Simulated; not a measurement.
# TaF: one candidate structure, part 2 of 2

Aim: relax TaF from this start, CoSn type (P6/mmm, No. 191), and see where it ends.

DFT PBE, scalar-relativistic, plane waves, PAW. The steps go on from the part before.

### 4 The relaxation

Contents of input.yaml:

```yaml
crystal:
  lattice:
    - [5.339529976, 0.0, 0.0]
    - [-2.669764988, 4.6241686035, 0.0]
    - [0.0, 0.0, 4.2406172392]
  atoms:
    - { symbol: Ta, position: [0.5, 0.0, 0.0] }
    - { symbol: Ta, position: [0.5, 0.5, 0.0] }
    - { symbol: Ta, position: [0.0, 0.5, 0.0] }
    - { symbol: F, position: [0.0, 0.0, 0.0] }
    - { symbol: F, position: [0.3333333333, 0.6666666667, 0.5] }
    - { symbol: F, position: [0.6666666667, 0.3333333333, 0.5] }
basis:
  ecutwfc: 420
kpoints:
  mp_grid: { grid: [12, 12, 10] }
hamiltonian:
  xc: pbe
scf:
  occupations: { method: gaussian, width: 0.1 }
output:
  forces: true
  stress: true
  eigenvalues: true
relax:
  adjacent_minimum: "off"
  f_tol: 0.01
  max_steps: 80
  cell: { stress_tol: 0.05 }
```

The run is started by

```bash
$ dft run input.yaml --threads 1 --pin off --max-ram 2560MiB --backend cpu --events-out ev --progress --plain --runs-dir out
```

Output, shortened:

```text
Warning: RAYON_NUM_THREADS=1 ignored (pool sized by the plan → 1); use --threads N
[...]
Pseudopotentials: kind: paw
Pseudopotential: Ta, paw, valence charge 13, recommended cutoff 420 eV (normal), Ta.paw
Pseudopotential: F, paw, valence charge 7, recommended cutoff 420 eV (normal), F.paw
Functional definition: PBE
[...]
Crystal: 6 atoms, lattice volume = 104.705 Å³
Basis set: ecut = 420 eV, 2061 PW (Γ), exchange–correlation on 72×72×60 points (8 copies of the dense FFT grid, shifted against one another)
Bands: 36, of which v1, the nominal top of the filled ones, is band 30 counted from 1 (29 counted from 0)
Symmetry: 24 space group operations
Space group: P6/mmm (ITA 191), of the structure as read, at distance tolerance 4.7e-5 Å
k-points: 114 of 1440
[...]
SCF iter   1: F=—  HF=-32213.369531 eV  |F-HF|=—  |Δ(HF+E_count)|=         —  Δρ=1.04e-2  dr2=9.95e-2  ethr=1.77e-3  ⟨swp⟩=5.3  Hψ=16197  notcnv=0
[...]
--- Stress (GPa, compression-positive) ---
       -0.023234       0.000000       0.000000
        0.000000      -0.023234      -0.000000
        0.000000      -0.000000      -0.017315
  P = ⅓ Tr σ = -0.0213 GPa (-0.213 kbar)
--- Band table (eV; the first three rows and the last of 114) ---
[...]
--- Relaxed structure (2 steps of the walk, 2 accepted, 1 SCFs on fresh bases) ---
  F+E_penalty+E_count = -32213.36364528 eV   max|allowed force component| = 3.701e-17 eV/Å   (the final SCF, on the basis selected at the relaxed cell)
  cell:  # Å, volume = 104.9797 Å³
    - [5.337769656139322, 0.0, 0.0]
    - [-2.668884828069661, 4.62264412176638, 0.0]
    - [0.0, 0.0, 4.254565580565278]
  atoms:
    - { symbol: Ta, position: [0.49999999999999994, -5.784613256786722e-37, 0.0] }
    - { symbol: Ta, position: [0.5, 0.5, 0.0] }
    - { symbol: Ta, position: [2.7755575615628914e-17, 0.5, 0.0] }
    - { symbol: F, position: [9.962510767654102e-36, 2.8923066283933636e-36, 0.0] }
    - { symbol: F, position: [0.3333333333333333, 0.6666666666666667, 0.5] }
    - { symbol: F, position: [0.6666666666666666, 0.3333333333333333, 0.5] }
```

It took 69 s on 1 thread of Arm Neoverse V2, shared host; peak memory 0.57 GiB.

Relaxation path:

| step | E - E(step 1) (eV/cell) | largest force component (eV/Å) | pressure (GPa) | volume (Å³) |
| --- | --- | --- | --- | --- |
| 1 | 0.0000 | 0.0000 | 0.10 | 104.70 |
| 2 | 0.0003 | 0.0000 | -0.03 | 104.98 |
| 3 | -0.0003 | 0.0000 | -0.02 | 104.98 |

Step 1 is the start. Step 3 repeats the geometry before it on a plane-wave basis chosen anew for that cell, so its energy need not be comparable with the rows above.

|  | before | after | change |
| --- | --- | --- | --- |
| a (Å) | 5.340 | 5.338 | 0.0 % |
| b (Å) | 5.340 | 5.338 | 0.0 % |
| c (Å) | 4.241 | 4.255 | +0.3 % |
| volume (Å³/atom) | 17.45 | 17.50 | +0.3 % |
| shortest distance (Å) | 2.621 | 2.627 | +0.2 % |
| space group (0.01 Å) | P6/mmm | P6/mmm | same |

The run keeps the 24 symmetry operations of the start, so it could not have lowered the symmetry.

### 5 Variant: lower_state_search standard, f_tol 0.005, max_displacement 0.05

Changes to input.yaml since step 4:

```diff
@@ -20,10 +20,12 @@
   occupations: { method: gaussian, width: 0.1 }
+  lower_state_search: standard
 output:
   forces: true
+  eigenvalues: true
   stress: true
-  eigenvalues: true
 relax:
   adjacent_minimum: "off"
-  f_tol: 0.01
+  f_tol: 0.005
   max_steps: 80
   cell: { stress_tol: 0.05 }
+  max_displacement: 0.05
```

The run is started by

```bash
$ dft run input.yaml --threads 1 --pin off --max-ram 2560MiB --backend cpu --events-out ev --progress --plain --runs-dir out
```

Output, shortened:

```text
Warning: RAYON_NUM_THREADS=1 ignored (pool sized by the plan → 1); use --threads N
[...]
[... 4 set-up lines as earlier in the session ...]
[...]
Crystal: 6 atoms, lattice volume = 104.705 Å³
Basis set: ecut = 420 eV, 2061 PW (Γ), exchange–correlation on 72×72×60 points (8 copies of the dense FFT grid, shifted against one another)
Bands: 36, of which v1, the nominal top of the filled ones, is band 30 counted from 1 (29 counted from 0)
[... 2 set-up lines as earlier in the session ...]
k-points: 114 of 1440
[...]
SCF iter   1: F=—  HF=-32213.369531 eV  |F-HF|=—  |Δ(HF+E_count)|=         —  Δρ=1.04e-2  dr2=9.95e-2  ethr=1.77e-3  ⟨swp⟩=5.3  Hψ=16197  notcnv=0
[...]
--- Stress (GPa, compression-positive) ---
       -0.023234       0.000000       0.000000
        0.000000      -0.023234      -0.000000
        0.000000      -0.000000      -0.017315
  P = ⅓ Tr σ = -0.0213 GPa (-0.213 kbar)
--- Band table (eV; the first three rows and the last of 114) ---
[...]
--- Relaxed structure (2 steps of the walk, 2 accepted, 1 SCFs on fresh bases) ---
  F+E_penalty+E_count = -32213.36364528 eV   max|allowed force component| = 3.701e-17 eV/Å   (the final SCF, on the basis selected at the relaxed cell)
  cell:  # Å, volume = 104.9797 Å³
    - [5.337769656139322, 0.0, 0.0]
    - [-2.668884828069661, 4.62264412176638, 0.0]
    - [0.0, 0.0, 4.254565580565278]
  atoms:
    - { symbol: Ta, position: [0.49999999999999994, -5.784613256786722e-37, 0.0] }
    - { symbol: Ta, position: [0.5, 0.5, 0.0] }
    - { symbol: Ta, position: [2.7755575615628914e-17, 0.5, 0.0] }
    - { symbol: F, position: [9.962510767654102e-36, 2.8923066283933636e-36, 0.0] }
    - { symbol: F, position: [0.3333333333333333, 0.6666666666666667, 0.5] }
    - { symbol: F, position: [0.6666666666666666, 0.3333333333333333, 0.5] }
```

Run time: 69 s. Hardware: 1 thread of Arm Neoverse V2, shared host; peak memory 0.57 GiB.

```csv
run,ending,energy change,pressure (GPa),gap (eV),force (eV/Å),cycles,time
step 4,converged,0,0.0,0.00,0.00,-,69 s
variant,converged,0.0 meV/atom,0.0,0.00,0.00,-,69 s
```

The changed input (search for lower states, convergence setting and walk settings) leaves the energy the same to the digits printed.

### 6 Results

The summary covers parts 1 to 2. Changes of volume or cell count from the first structure of part 1.

Formation energies count from the elements, computed with the same settings in runs not shown here.

| quantity | value |
| --- | --- |
| cell | a = 5.338 Å, b = 5.338 Å, c = 4.255 Å, α = 90.00°, β = 90.00°, γ = 120.00° |
| space group | P6/mmm (No. 191) |
| volume | 17.50 Å³/atom |
| gap on the mesh | none (metal) |
| formation energy from the elements | +0.031 eV/atom |

What this shows: The space group stayed P6/mmm, and from the first guess the volume went from 13.02 to 17.50 Å³/atom. The formation energy of +0.03 eV/atom is positive, so the elements lie lower than this structure; another structure of the compound can lie lower. Spin-orbit coupling is left out for Ta.
